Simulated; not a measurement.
# RbCd13: the cost of one run

Program: an electronic-structure code. Level of theory: DFT PBE, scalar-relativistic, plane waves, PAW. These are calculated values, not measurements.

### Step 1. The starting structure

The structure is cubic, space group Fm-3c (No. 226). The conventional cell has a = 13.900 Å, b = 13.900 Å, c = 13.900 Å, α = 90.00°, β = 90.00°, γ = 90.00°. Rb (site symmetry 432) has 24 Cd at 4.03 Å as nearest neighbours. Around Cd (site symmetry m) lie 9 Cd at 2.88 to 3.13 Å. Cd (site symmetry m-3) is surrounded by 12 Cd at 3.02 Å.

Coordinates:

```xyz
28
Lattice="0.0000 6.9501 6.9501 6.9501 0.0000 6.9501 6.9501 6.9501 0.0000" Properties=species:S:1:pos:R:3 pbc="T T T"
Rb   10.4251   10.4251   10.4251
Rb    3.4750    3.4750    3.4750
Cd    6.9501    9.4547    8.6317
Cd    5.2684    2.5046    6.9501
Cd    8.6317    2.5046    6.9501
Cd   11.3955    6.9501    8.6317
Cd    2.5046    6.9501    8.6317
Cd    6.9501    8.6317   11.3955
Cd    6.9501    5.2684    2.5046
Cd    4.4454    5.2684    6.9501
Cd    8.6317    6.9501    4.4454
Cd    5.2684    6.9501    4.4454
Cd    9.4547    5.2684    6.9501
Cd    9.4547    8.6317    6.9501
Cd    8.6317    6.9501    9.4547
Cd    4.4454    8.6317    6.9501
Cd    5.2684    6.9501    9.4547
Cd   11.3955    6.9501    5.2684
Cd    8.6317   11.3955    6.9501
Cd    6.9501    5.2684   11.3955
Cd    6.9501    8.6317    2.5046
Cd    5.2684   11.3955    6.9501
Cd    2.5046    6.9501    5.2684
Cd    6.9501    9.4547    5.2684
Cd    6.9501    4.4454    8.6317
Cd    6.9501    4.4454    5.2684
Cd    0.0000    0.0000    0.0000
Cd    6.9501    6.9501    6.9501
```

(A quick probe on a coarse mesh, which set the mesh and smearing, is not shown.)

### Step 3. The relaxation

The input, input.yaml:

```yaml
crystal:
  lattice:
    - [0.0, 6.950073818, 6.950073818]
    - [6.950073818, 0.0, 6.950073818]
    - [6.950073818, 6.950073818, 0.0]
  atoms:
    - { symbol: Rb, position: [0.75, 0.75, 0.75] }
    - { symbol: Rb, position: [0.25, 0.25, 0.25] }
    - { symbol: Cd, position: [0.80117062, 0.44079443, 0.55920557] }
    - { symbol: Cd, position: [0.30117062, 0.69882938, 0.05920557] }
    - { symbol: Cd, position: [0.05920557, 0.94079443, 0.30117062] }
    - { symbol: Cd, position: [0.30117062, 0.94079443, 0.69882938] }
    - { symbol: Cd, position: [0.94079443, 0.30117062, 0.05920557] }
    - { symbol: Cd, position: [0.94079443, 0.69882938, 0.30117062] }
    - { symbol: Cd, position: [0.05920557, 0.30117062, 0.69882938] }
    - { symbol: Cd, position: [0.55920557, 0.44079443, 0.19882938] }
    - { symbol: Cd, position: [0.19882938, 0.44079443, 0.80117062] }
    - { symbol: Cd, position: [0.44079443, 0.19882938, 0.55920557] }
    - { symbol: Cd, position: [0.19882938, 0.80117062, 0.55920557] }
    - { symbol: Cd, position: [0.44079443, 0.55920557, 0.80117062] }
    - { symbol: Cd, position: [0.55920557, 0.80117062, 0.44079443] }
    - { symbol: Cd, position: [0.80117062, 0.19882938, 0.44079443] }
    - { symbol: Cd, position: [0.80117062, 0.55920557, 0.19882938] }
    - { symbol: Cd, position: [0.05920557, 0.69882938, 0.94079443] }
    - { symbol: Cd, position: [0.69882938, 0.30117062, 0.94079443] }
    - { symbol: Cd, position: [0.69882938, 0.94079443, 0.05920557] }
    - { symbol: Cd, position: [0.30117062, 0.05920557, 0.94079443] }
    - { symbol: Cd, position: [0.94079443, 0.05920557, 0.69882938] }
    - { symbol: Cd, position: [0.69882938, 0.05920557, 0.30117062] }
    - { symbol: Cd, position: [0.55920557, 0.19882938, 0.80117062] }
    - { symbol: Cd, position: [0.44079443, 0.80117062, 0.19882938] }
    - { symbol: Cd, position: [0.19882938, 0.55920557, 0.44079443] }
    - { symbol: Cd, position: [0.0, 0.0, 0.0] }
    - { symbol: Cd, position: [0.5, 0.5, 0.5] }
basis:
  ecutwfc: 420
kpoints:
  mp_grid: { grid: [6, 6, 6] }
hamiltonian:
  xc: pbe
scf:
  occupations: { method: gaussian, width: 0.1 }
output:
  forces: true
  stress: true
  eigenvalues: true
  write_density: true
  write_potential: true
  elf: true
  volumetric_format: npy
relax:
  adjacent_minimum: "off"
  f_tol: 0.01
  max_steps: 80
  cell: { stress_tol: 0.05 }
```

Started as:

```bash
> dft run input.yaml --threads 4 --pin off --max-ram 10240MiB --backend cpu --events-out ev --progress --plain --runs-dir out
```

Q: Estimate wall time and peak memory on 4 threads of Arm Neoverse V2, shared host.

About 6.6 min, with a peak of 4.9 GiB.
